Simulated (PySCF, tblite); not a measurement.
**C₄H₁₀GeO₂Si: geometry, infrared bands and NMR shifts**

Aim: predict the infrared bands and NMR shifts of C₄H₁₀GeO₂Si (`O=CO[C@@H]1[GeH2][CH2][C@@H]1[SiH3]`).

The runs use tblite 0.8.0 and PySCF 2.14.0, with density-fitted response routines of our own; the level of theory stands in each step. All values are computed, except where a source is named. Atoms are numbered from 0 throughout.

## 1. The molecule as given

18 atoms, charge 0, multiplicity 1; geometry from: force field or distance geometry start.

Bonds of the start (Å): O0–C1 1.27, C1–O2 1.38, O2–C3 1.42, C3–Ge4 1.93, Ge4–C5 1.94, C5–C6 1.54, C6–Si7 1.89, C6–C3 1.54, C1–H8 1.08, C3–H9 1.13, Ge4–H10 1.55, Ge4–H11 1.55, C5–H12 1.11, C5–H13 1.11, C6–H14 1.12, Si7–H15 1.46, Si7–H16 1.47, Si7–H17 1.48.

## 2. Relaxing the molecule with GFN2-xTB

Job settings and geometry (Å):

```
{"job": {"kind": "relax", "xc": "GFN2-xTB", "basis": "xTB"}, "charge": 0, "multiplicity": 1}
O      3.301200    -0.573900     0.577100
C      2.736900     0.523900     0.259300
O      1.360000     0.646800     0.270100
C      0.469500    -0.417100     0.583500
Ge     0.324800    -1.677400    -0.877500
C     -1.433600    -0.894200    -0.633700
C     -1.017800    -0.022800     0.561800
Si    -1.382900     1.813100     0.308700
H      3.359900     1.366000     0.004100
H      0.747200    -0.922300     1.550800
H      0.398600    -3.156700    -0.431100
H      1.029100    -1.178500    -2.168500
H     -2.182500    -1.663200    -0.341500
H     -1.727900    -0.315600    -1.532300
H     -1.530300    -0.368900     1.491500
H     -0.757800     2.267800    -0.928600
H     -0.858200     2.582100     1.442200
H     -2.844800     1.997100     0.212400
```

Launch:

```sh
$ OMP_NUM_THREADS=1 python probes_run.py task.json out
```

One launch serves the whole session: the jobs run in the order shown.

Log:

```text
step      E/eV     max force
  0    -690.67091    5.431
  1    -690.99068    5.041
  2    -691.17069    1.121
  3    -691.23956    0.771
  4    -691.39755    0.584
  5    -691.42700    0.494
  6    -691.46739    0.312
  7    -691.47978    0.326
  8    -691.50141    0.355
  9    -691.51630    0.368
 10    -691.53033    0.251
 11    -691.53894    0.203
 12    -691.54540    0.187
 13    -691.55047    0.153
 14    -691.55496    0.154
 15    -691.55843    0.150
 16    -691.56134    0.162
 17    -691.56443    0.161
 18    -691.56820    0.144
 19    -691.57282    0.169
 20    -691.57841    0.191
 21    -691.58527    0.229
 22    -691.59408    0.286
 23    -691.60503    0.274
 24    -691.61669    0.270
 25    -691.62710    0.244
 26    -691.63572    0.222
 27    -691.64339    0.190
 28    -691.64571    0.744
 29    -691.65229    0.596
 30    -691.65971    0.174
 31    -691.66317    0.100
 32    -691.66558    0.116
 33    -691.66704    0.117
 34    -691.66908    0.094
 35    -691.67079    0.091
 36    -691.67218    0.080
 37    -691.67313    0.069
 38    -691.67397    0.073
 39    -691.67479    0.064
 40    -691.67552    0.057
 41    -691.67604    0.046
 42    -691.67643    0.045
 43    -691.67679    0.041
 44    -691.67721    0.061
 45    -691.67777    0.063
 46    -691.67831    0.060
 47    -691.67895    0.077
 48    -691.67966    0.076
 49    -691.68036    0.084
 50    -691.68092    0.065
 51    -691.68145    0.065
 52    -691.68209    0.077
 53    -691.68297    0.112
 54    -691.68406    0.157
 55    -691.68529    0.158
 56    -691.68662    0.113
 57    -691.68802    0.142
 58    -691.68915    0.194
 59    -691.69034    0.111
 60    -691.69140    0.075
 61    -691.69301    0.103
 62    -691.69386    0.113
 63    -691.69605    0.119
 64    -691.69763    0.096
 65    -691.69901    0.157
 66    -691.70012    0.180
 67    -691.70119    0.088
 68    -691.70272    0.080
 69    -691.70369    0.083
 70    -691.70547    0.096
 71    -691.70674    0.101
 72    -691.70812    0.095
 73    -691.70965    0.095
 74    -691.71152    0.118
 75    -691.71377    0.099
 76    -691.71597    0.107
 77    -691.71807    0.132
 78    -691.71979    0.124
 79    -691.72170    0.125
 80    -691.72298    0.089
 81    -691.72411    0.098
 82    -691.72517    0.117
 83    -691.72670    0.104
 84    -691.72860    0.144
 85    -691.73026    0.136
 86    -691.73116    0.092
 87    -691.73214    0.079
 88    -691.73305    0.071
 89    -691.73395    0.085
 90    -691.73475    0.094
 91    -691.73561    0.075
 92    -691.73664    0.074
 93    -691.73787    0.072
 94    -691.73917    0.088
 95    -691.74039    0.109
 96    -691.74148    0.101
 97    -691.74236    0.079
 98    -691.74302    0.055
 99    -691.74361    0.055
100    -691.74422    0.070
101    -691.74490    0.055
102    -691.74551    0.047
103    -691.74589    0.039
104    -691.74610    0.031
105    -691.74626    0.033
106    -691.74646    0.040
107    -691.74667    0.035
108    -691.74684    0.029
109    -691.74696    0.025
110    -691.74706    0.023
111    -691.74717    0.024
112    -691.74729    0.026
113    -691.74739    0.022
114    -691.74745    0.019
115    -691.74750    0.017
116    -691.74756    0.016
117    -691.74762    0.016
118    -691.74766    0.013
119    -691.74767    0.010
120    -691.74769    0.009
```

Along the way: (not every step is listed)

| step | energy from step 0 (eV) | largest force (eV/Å) |
| --- | --- | --- |
| 0 | 0.0000 | 5.4313 |
| 1 | -0.3198 | 5.0409 |
| 2 | -0.4998 | 1.1210 |
| 3 | -0.5686 | 0.7713 |
| 4 | -0.7266 | 0.5836 |
| 5 | -0.7561 | 0.4937 |
| 6 | -0.7965 | 0.3124 |
| 7 | -0.8089 | 0.3255 |
| 8 | -0.8305 | 0.3555 |
| 18 | -0.8973 | 0.1442 |
| 28 | -0.9748 | 0.7442 |
| 38 | -1.0031 | 0.0733 |
| 48 | -1.0087 | 0.0760 |
| 58 | -1.0182 | 0.1937 |
| 68 | -1.0318 | 0.0802 |
| 78 | -1.0489 | 0.1240 |
| 88 | -1.0621 | 0.0705 |
| 98 | -1.0721 | 0.0547 |
| 108 | -1.0759 | 0.0287 |
| 115 | -1.0766 | 0.0165 |
| 116 | -1.0766 | 0.0160 |
| 117 | -1.0767 | 0.0163 |
| 118 | -1.0767 | 0.0134 |
| 119 | -1.0768 | 0.0102 |
| 120 | -1.0768 | 0.0095 |

Distances of close pairs at the start and the end, largest changes first:

| bond | before (Å) | after (Å) | change (Å) |
| --- | --- | --- | --- |
| C1–O2 | 1.382 | 1.305 | -0.077 |
| C3–Ge4 | 1.935 | 2.006 | +0.071 |
| O0–C1 | 1.275 | 1.204 | -0.071 |
| Ge4–C5 | 1.940 | 2.008 | +0.068 |
| Ge4–H11 | 1.553 | 1.504 | -0.049 |
| Ge4–H10 | 1.547 | 1.507 | -0.040 |
| C3–H9 | 1.126 | 1.096 | -0.030 |
| C1–H8 | 1.078 | 1.102 | +0.023 |

The end geometry stands in the next job.

## 3. Infrared spectrum with GFN2-xTB

Job settings and geometry (Å):

```
{"job": {"kind": "ir", "xc": "GFN2-xTB", "basis": "xTB"}, "charge": 0, "multiplicity": 1}
O      2.796343    -0.480971    -0.311374
C      2.466229     0.461639     0.360927
O      1.336171     0.598525     0.999963
C      0.412549    -0.480388     0.832868
Ge     0.379599    -1.431623    -0.932947
C     -1.520768    -1.047451    -0.408569
C     -1.039740    -0.030136     0.649427
Si    -1.077445     1.764706     0.021878
H      3.104837     1.345913     0.514535
H      0.538286    -1.146354     1.693925
H      0.915353    -2.838661    -0.989169
H      0.826431    -0.673116    -2.152580
H     -2.004701    -1.904620     0.061743
H     -2.213196    -0.638166    -1.140718
H     -1.612543    -0.103280     1.579005
H     -0.200747     1.898097    -1.147234
H     -0.655235     2.665535     1.092495
H     -2.460183     2.046668    -0.375822
```

Log:

```text
mode    cm-1     km/mol
  1      68.7      1.43
  2      83.8      0.18
  3     136.6      4.18
  4     159.9      8.60
  5     172.4      1.35
  6     244.3      4.25
  7     293.6     11.49
  8     317.2     10.87
  9     382.0     27.47
 10     426.3     27.28
 11     467.7     24.83
 12     497.8      5.65
 13     544.1     63.86
 14     574.0     33.33
 15     596.6    180.80
 16     611.3     20.46
 17     658.0     32.54
 18     711.4     31.55
 19     753.0     29.85
 20     768.8    157.76
 21     781.8    415.49
 22     789.0    141.44
 23     800.7    181.09
 24     813.6     80.83
 25     928.1      8.41
 26     986.6     22.57
 27    1020.4      4.62
 28    1043.5     10.90
 29    1064.4     21.94
 30    1102.7      4.26
 31    1155.6     23.48
 32    1182.4    147.80
 33    1231.3     22.77
 34    1241.7      0.36
 35    1285.3      7.98
 36    1341.5     15.78
 37    1461.8      1.45
 38    1724.3    383.34
 39    1908.3    273.19
 40    1994.7    496.70
 41    2225.0    296.46
 42    2245.6    299.32
 43    2283.2    315.69
 44    2846.2     70.87
 45    2886.8     46.33
 46    2922.3     69.99
 47    2960.6     54.65
 48    2993.8     33.33
```

The strongest bands and the atoms that carry them (share of the mass-weighted mode):

| cm⁻¹ | km/mol | atoms |
| --- | --- | --- |
| 782 | 415.5 | H17 40 %, H16 36 % |
| 801 | 181.1 | H15 29 %, H17 24 %, O2 11 % |
| 1724 | 383.3 | C1 61 %, O0 37 % |
| 1908 | 273.2 | H10 60 %, H11 38 % |
| 1995 | 496.7 | H11 60 %, H10 38 % |
| 2225 | 296.5 | H15 96 % |
| 2246 | 299.3 | H17 97 % |
| 2283 | 315.7 | H16 97 % |

## 4. Nuclear shieldings: PBE0/pcSseg-1

The job, as its differences from that of step 3:

```diff
@@ -1,2 +1,2 @@
-{"job": {"kind": "ir", "xc": "GFN2-xTB", "basis": "xTB"}, "charge": 0, "multiplicity": 1}
+{"job": {"kind": "nmr", "xc": "PBE0", "basis": "pcSseg-1"}, "charge": 0, "multiplicity": 1}
 O      2.796343    -0.480971    -0.311374
```

With the program's defaults for keys left out, this is: GIAO PBE0/pcSseg-1 NMR shielding, non-relativistic, gas phase.

Log:

```text
coarse grid: 69632 points
cycle   1  E = -2674.1735849707  dE =  4.851e-01  |g| = 1.192e+00  |ddm| = 3.986e+00
cycle   2  E = -2673.8623774554  dE =  3.112e-01  |g| = 1.725e+00  |ddm| = 1.644e+00
cycle   3  E = -2674.3240769246  dE = -4.617e-01  |g| = 3.955e-01  |ddm| = 1.215e+00
cycle   4  E = -2674.3491296176  dE = -2.505e-02  |g| = 1.197e-01  |ddm| = 2.949e-01
cycle   5  E = -2674.3514138026  dE = -2.284e-03  |g| = 3.499e-02  |ddm| = 9.358e-02
cycle   6  E = -2674.3516121943  dE = -1.984e-04  |g| = 6.636e-03  |ddm| = 2.557e-02
cycle   7  E = -2674.3516184688  dE = -6.274e-06  |g| = 1.596e-03  |ddm| = 6.532e-03
final grid: 145936 points
cycle   8  E = -2674.3516616335  dE =  6.607e-07  |g| = 2.475e-03  |ddm| = 4.572e-03
cycle   9  E = -2674.3516589468  dE =  2.687e-06  |g| = 4.417e-03  |ddm| = 5.519e-03
cycle  10  E = -2674.3516629634  dE = -4.017e-06  |g| = 5.904e-04  |ddm| = 3.261e-03
cycle  11  E = -2674.3516630367  dE = -7.335e-08  |g| = 7.157e-05  |ddm| = 5.250e-04
cycle  12  E = -2674.3516630377  dE = -9.704e-10  |g| = 1.260e-05  |ddm| = 6.753e-05
converged SCF energy = -2674.3516630377

GIAO shielding tensors (ppm)
atom      isotropic    diamagn.    paramagn.     s11        s22        s33       span
  0 O     -101.657     402.994    -504.652   -402.577   -213.276    310.881    713.458
  1 C       18.805     247.587    -228.782    -77.699     57.244     76.871    154.570
  2 O       99.205     400.304    -301.100    -69.220    127.534    239.299    308.519
  3 C      110.521     252.160    -141.639     77.909    109.744    143.910     66.001
  4 Ge    1444.621    2757.249   -1312.628   1352.002   1409.854   1572.007    220.005
  5 C      167.544     251.181     -83.637    136.042    171.136    195.455     59.413
  6 C      161.656     253.781     -92.125    138.972    164.853    181.145     42.173
  7 Si     419.389     880.237    -460.848    387.569    410.135    460.461     72.891
  8 H       23.692      26.439      -2.747     19.062     23.435     28.580      9.519
  9 H       27.017      32.662      -5.645     23.068     27.097     30.886      7.819
 10 H       26.558      29.794      -3.237     20.246     21.249     38.178     17.933
 11 H       26.661      30.290      -3.629     21.752     22.101     36.130     14.378
 12 H       29.623      31.070      -1.447     25.382     26.868     36.620     11.238
 13 H       30.295      31.345      -1.050     25.145     27.930     37.809     12.664
 14 H       29.042      32.138      -3.096     25.238     26.317     35.571     10.333
 15 H       27.758      30.063      -2.305     24.062     27.939     31.272      7.210
 16 H       27.599      29.600      -2.001     23.692     25.612     33.492      9.800
 17 H       28.037      29.531      -1.494     24.567     25.730     33.813      9.246
```

Run time: 53 s. Hardware: 1 thread of Arm Neoverse V1, shared host; peak memory 0.91 GiB.

The references, computed at this level on geometries of the same kind, shield at (ppm): ¹H TMS 31.72, ¹³C TMS 186.9, ²⁹Si TMS 349.2, ¹⁷O H2O 336.1, ⁷³Ge GeMe4 1331. Their shielding less the atom's gives the shift. The references are single molecules in the gas phase, so shifts against H2O, NH3, PH3, H3PO4 or CFCl3 are not on the usual liquid scales and can be off by tens of ppm. Atoms listed in one row are averaged.

| atoms | environment | σ (ppm) | δ (ppm) |
| --- | --- | --- | --- |
| C1 | ester carbonyl carbon | 18.8 | 168.1 |
| C3 | sp3 CH bonded to Ge and O | 110.5 | 76.4 |
| C6 | sp3 CH bonded to Si | 161.7 | 25.3 |
| C5 | sp3 CH2 bonded to Ge | 167.5 | 19.4 |
| H8 | hydrogen on an ester carbonyl carbon | 23.69 | 8.02 |
| H10 | hydrogen on a germanium bonded to 2 C, in a 4-membered ring | 26.56 | 5.16 |
| H11 | hydrogen on a germanium bonded to 2 C, in a 4-membered ring | 26.66 | 5.06 |
| H9 | hydrogen on an sp3 CH bonded to Ge and O | 27.02 | 4.70 |
| H15, H16, H17 | hydrogen on a silicon bonded to C | 27.80 | 3.92 |
| H14 | hydrogen on an sp3 CH bonded to Si | 29.04 | 2.68 |
| H12 | hydrogen on an sp3 CH2 bonded to Ge | 29.62 | 2.09 |
| H13 | hydrogen on an sp3 CH2 bonded to Ge | 30.29 | 1.42 |
| O0 | ester carbonyl oxygen | -101.7 | 437.7 |
| O2 | ester alkoxy oxygen | 99.2 | 236.9 |
| Ge4 | germanium bonded to 2 C, 2 H, in a 4-membered ring | 1445 | -114 |
| Si7 | silicon bonded to C, 3 H | 419.4 | -70.2 |

Charges from the same density, by scheme (e):

| atoms | Mulliken | IAO | Hirshfeld | ESP fit |
| --- | --- | --- | --- | --- |
| O0 | -0.43 | -0.45 | -0.23 | -0.52 |
| C1 | 0.47 | 0.40 | 0.18 | 0.60 |
| O2 | -0.42 | -0.31 | -0.08 | -0.41 |
| C3 | -0.12 | -0.17 | -0.04 | 0.17 |
| Ge4 | 0.38 | 0.61 | 0.32 | 0.34 |
| C5 | -0.39 | -0.51 | -0.16 | -0.52 |
| C6 | -0.49 | -0.38 | -0.12 | -0.12 |
| Si7 | 0.53 | 0.59 | 0.29 | 0.31 |

Mayer bond orders: O0–C1 1.87, C1–O2 1.17, O2–C3 0.79, C3–Ge4 0.87, Ge4–C5 0.93, C5–C6 0.97, C6–Si7 0.86, C6–C3 0.95.

Ring of atoms C3, Ge4, C5, C6: NICS(0) -2.4, NICS(1) -1.9, NICS(1)zz 2.7 ppm (means of both faces).

## 5. Summary of results

```
                                                              quantity                                               value
                             strongest single infrared mode (GFN2-xTB)                               1995 cm⁻¹, 497 km/mol
                                          zero-point energy (GFN2-xTB)                                       76.8 kcal/mol
                                ¹³C shifts against TMS (PBE0/pcSseg-1)                         168.1, 76.4, 25.3, 19.4 ppm
¹H shifts against TMS (PBE0/pcSseg-1, means over atoms taken as alike)  8.02, 5.16, 5.06, 4.70, 3.92, 2.68, 2.09, 1.42 ppm
                                ¹⁷O shifts against H2O (PBE0/pcSseg-1)                                    437.7, 236.9 ppm
                             ⁷³Ge shifts against GeMe4 (PBE0/pcSseg-1)                                            -114 ppm
                               ²⁹Si shifts against TMS (PBE0/pcSseg-1)                                           -70.2 ppm
```

**Reading.** The optimisation took 120 steps and gained 1.077 eV; among the close pairs (by a distance rule), C1–O2 changed most, from 1.382 to 1.305 Å. No mode is imaginary among the 48: a minimum at this level. The strongest single mode, at 1995 cm⁻¹, moves mainly H11 and H10. Unscaled tight-binding wavenumbers are off by several per cent, some by more. Its intensities can rank the bands wrongly. The most deshielded carbon is C1 (ester carbonyl carbon), at 168.1 ppm: it is a carbonyl in resonance with an O or N lone pair, the region of acids, esters and amides. At PBE0/pcSseg-1: The widest tensor belongs to O0: span 713 ppm, with a paramagnetic part of -505 ppm. Spin-orbit coupling is left out, which matters for shieldings and couplings at and beside the heavy atoms.
